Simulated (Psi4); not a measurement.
# AlClOF (SMILES [O][Al]([F])[Cl]): UB2PLYP/6-311+G(d,p) (density fitting for correlation)

What is the vertical doublet–quartet gap of AlClOF at UB2PLYP/6-311+G** (density fitting for correlation)? 

The results are computed with Psi4 1.11.

2 further runs of the same task are left out: 2 set aside as unsound or not needed.

## 1. The molecule

AlClOF: 4 atoms, total charge 0, spin state doublet. As SMILES, `[O][Al]([F])[Cl]`. The coordinates come from a PBE0-D4/def2-TZVP relaxation.

Bond lengths: O1–Al2 1.724 Å, Al2–F3 1.632 Å, Al2–Cl4 2.063 Å. Angles: O1–Al2–F3 118.6°, O1–Al2–Cl4 118.4°, F3–Al2–Cl4 122.9°.

## 2. The energy at UB2PLYP/6-311+G(d,p) (density fitting for correlation)

Input file calc.dat:

```
memory 1.6 GB

molecule m {
  0 2
  O      0.993300     0.591700     1.294800
  Al     0.061900    -0.095200     0.016700
  F      0.278100    -1.671200    -0.348900
  Cl    -1.277700     1.114400    -0.982900
  symmetry c1
  no_reorient
  no_com
}

set basis 6-311+G**
set reference uks
set puream true
set e_convergence 1e-09
set d_convergence 1e-08
set scf_type pk
set dft_radial_points 99
set dft_spherical_points 590
set num_frozen_docc 12
set maxiter 200

e, wfn = energy('b2plyp', return_wfn=True)
```

Started as:

```
$ psi4 -n 1 calc.dat calc.out
```

calc.out, shortened:

```text
[...]
  Running in c1 symmetry.
[...]
  Nuclear repulsion =  186.705653566765818
[...]
  Multiplicity = 2
[...]
  Nalpha       = 24
  Nbeta        = 23
[...]
    Number of basis functions: 104
[...]
   @UKS iter   1:  -876.70566314236351   -4.38976e-01   9.72308e-03 DIIS/ADIIS
[...]
   @UKS iter  18:  -877.30784606066777   -5.57066e-12   8.05193e-09 DIIS
[...]
   @S^2 Observed:                7.541377007E-01
[...]
    Orbital Energies [Eh]
    ---------------------
    Alpha Occupied:
       1A   -102.943204     2A    -57.133642     3A    -25.353970
       4A    -19.801872     5A     -9.939392     6A     -7.578756
       7A     -7.575416     8A     -7.575229     9A     -4.529094
      10A     -2.986781    11A     -2.984706    12A     -2.983285
      13A     -1.350201    14A     -1.149737    15A     -0.959253
      16A     -0.592012    17A     -0.547922    18A     -0.536944
      19A     -0.529924    20A     -0.507983    21A     -0.471768
      22A     -0.458902    23A     -0.421518    24A     -0.417800
    Alpha Virtual:
      25A     -0.027167    26A      0.007652    27A      0.039914
[...]
  @UKS Final Energy:  -877.30784606066777
   => Energetics <=
    Nuclear Repulsion Energy =            186.7056535667658181
    One-Electron Energy =               -1587.5427760397926704
    Two-Electron Energy =                 555.0728804028768764
    DFT Exchange-Correlation Energy =     -31.5436039905179193
    Empirical Dispersion Energy =           0.0000000000000000
    VV10 Nonlocal Energy =                  0.0000000000000000
    Total Energy =                       -877.3078460606677709
[...]
 Multipole Moments:
 ------------------------------------------------------------------------------------
     Multipole            Electronic (a.u.)      Nuclear  (a.u.)        Total (a.u.)
 ------------------------------------------------------------------------------------
 L = 1.  Multiply by 2.5417464519 to convert [e a0] to [Debye]
 Dipole X            :         19.6329621          -19.7795744           -0.1466123
 Dipole Y            :        -13.9345006           13.9839733            0.0494728
 Dipole Z            :         17.3840694          -17.5251311           -0.1410617
 Magnitude           :                                                    0.2093827
[...]
```

Run time: 24 s. Hardware: 1 thread of Intel Xeon Platinum 8375C at 2.90GHz (Ice Lake), shared host; peak memory 0.67 GiB.

## 3. The quartet

Input file run.py:

```python
import psi4

psi4.set_memory('1600 MB')
psi4.set_num_threads(1)
psi4.core.set_output_file('output.dat', False)

mol = psi4.geometry("""
0 4
O      0.993300     0.591700     1.294800
Al     0.061900    -0.095200     0.016700
F      0.278100    -1.671200    -0.348900
Cl    -1.277700     1.114400    -0.982900
symmetry c1
no_reorient
no_com
""")

psi4.set_options({
    'basis': '6-311+G**',
    'reference': 'uks',
    'puream': True,
    'e_convergence': 1e-09,
    'd_convergence': 1e-08,
    'scf_type': 'pk',
    'dft_radial_points': 99,
    'dft_spherical_points': 590,
    'num_frozen_docc': 12,
    'maxiter': 200,
})

e = psi4.energy('b2plyp')
print(f'total energy {e:.8f} hartree = {e * 27.211386:.5f} eV')
for k, v in sorted(psi4.core.scalar_variables().items()):
    print(f'{k:45s} {v:18.10f}')
```

Started as:

```
$ python run.py
```

output.dat, shortened:

```text
[...]
  Running in c1 symmetry.
[...]
  Nuclear repulsion =  186.705653566765818
[...]
  Multiplicity = 4
[...]
  Nalpha       = 25
  Nbeta        = 22
[...]
    Number of basis functions: 104
[...]
   @UKS iter   1:  -876.11946095888550    1.47226e-01   1.09593e-02 ADIIS/DIIS
[...]
   @UKS iter  22:  -877.06727017653293   -1.98952e-11   7.64856e-09 DIIS
[...]
   @S^2 Observed:                3.760846872E+00
[...]
    Orbital Energies [Eh]
    ---------------------
    Alpha Occupied:
       1A   -102.934633     2A    -57.121678     3A    -25.327583
       4A    -20.042786     5A     -9.931666     6A     -7.571803
       7A     -7.568033     8A     -7.566917     9A     -4.519727
      10A     -2.975567    11A     -2.972269    12A     -2.972060
      13A     -1.385371    14A     -1.326597    15A     -0.957365
      16A     -0.737259    17A     -0.733958    18A     -0.708169
      19A     -0.566367    20A     -0.514054    21A     -0.508183
      22A     -0.483871    23A     -0.417646    24A     -0.414368
      25A     -0.168031
    Alpha Virtual:
[...]
  @UKS Final Energy:  -877.06727017653293
   => Energetics <=
    Nuclear Repulsion Energy =            186.7056535667658181
    One-Electron Energy =               -1586.2849877091787221
    Two-Electron Energy =                 554.0046431563623628
    DFT Exchange-Correlation Energy =     -31.4925791904824948
    Empirical Dispersion Energy =           0.0000000000000000
    VV10 Nonlocal Energy =                  0.0000000000000000
    Total Energy =                       -877.0672701765329293
[...]
 Multipole Moments:
 ------------------------------------------------------------------------------------
     Multipole            Electronic (a.u.)      Nuclear  (a.u.)        Total (a.u.)
 ------------------------------------------------------------------------------------
 L = 1.  Multiply by 2.5417464519 to convert [e a0] to [Debye]
 Dipole X            :         20.3989164          -19.7795744            0.6193420
 Dipole Y            :        -13.2525817           13.9839733            0.7313916
 Dipole Z            :         18.4798957          -17.5251311            0.9547646
 Magnitude           :                                                    1.3528095
[...]
```

Standard output:

```text
total energy -877.24138445 hartree = -23870.95393 eV
B2PLYP DOUBLE-HYBRID CORRECTION ENERGY             -0.1741142718
B2PLYP TOTAL ENERGY                              -877.2413844483
CURRENT ENERGY                                   -877.2413844483
CURRENT REFERENCE ENERGY                         -877.0672701765
DD SOLVATION ENERGY                                 0.0000000000
DFT FUNCTIONAL TOTAL ENERGY                      -877.0672701765
DFT TOTAL ENERGY                                 -877.2413844483
DFT VV10 ENERGY                                     0.0000000000
DFT XC ENERGY                                     -31.4925791905
DOUBLE-HYBRID CORRECTION ENERGY                    -0.1741142718
GRID ELECTRONS ALPHA                               24.9999996665
GRID ELECTRONS BETA                                21.9999998069
GRID ELECTRONS TOTAL                               46.9999994734
NUCLEAR REPULSION ENERGY                          186.7056535668
ONE-ELECTRON ENERGY                             -1586.2849877092
PCM POLARIZATION ENERGY                             0.0000000000
PE ENERGY                                           0.0000000000
SCF ITERATION ENERGY                             -877.0672701765
SCF ITERATIONS                                     22.0000000000
SCF TOTAL ENERGY                                 -877.0672701765
TWO-ELECTRON ENERGY                               554.0046431564
XC GRID RADIAL POINTS                              99.0000000000
XC GRID SPHERICAL POINTS                          590.0000000000
XC GRID TOTAL POINTS                           226736.0000000000
```

It took 29 s on 1 thread of Intel Xeon Platinum 8375C at 2.90GHz (Ice Lake), shared host; peak memory 0.67 GiB.

## 4. Summary of results

At UB2PLYP/6-311+G** (density fitting for correlation), 12 core orbitals frozen:

| quantity | value |
| --- | --- |
| doublet: total energy | -877.48878 Eh |
| doublet: HOMO energy (SCF part's orbitals) (highest over α and β) | -11.26 eV |
| doublet: LUMO energy (SCF part's orbitals) (lowest over α and β) | -2.82 eV |
| doublet: ⟨S²⟩ | 0.754 |
| quartet: total energy | -877.24138 Eh |
| quartet: HOMO energy (SCF part's orbitals) (highest over α and β) | -4.57 eV |
| quartet: ⟨S²⟩ | 3.761 |
| vertical energy of the quartet above the doublet | 6.732 eV |

What this shows: At this shape the quartet lies 6.73 eV (155 kcal/mol) above the doublet.
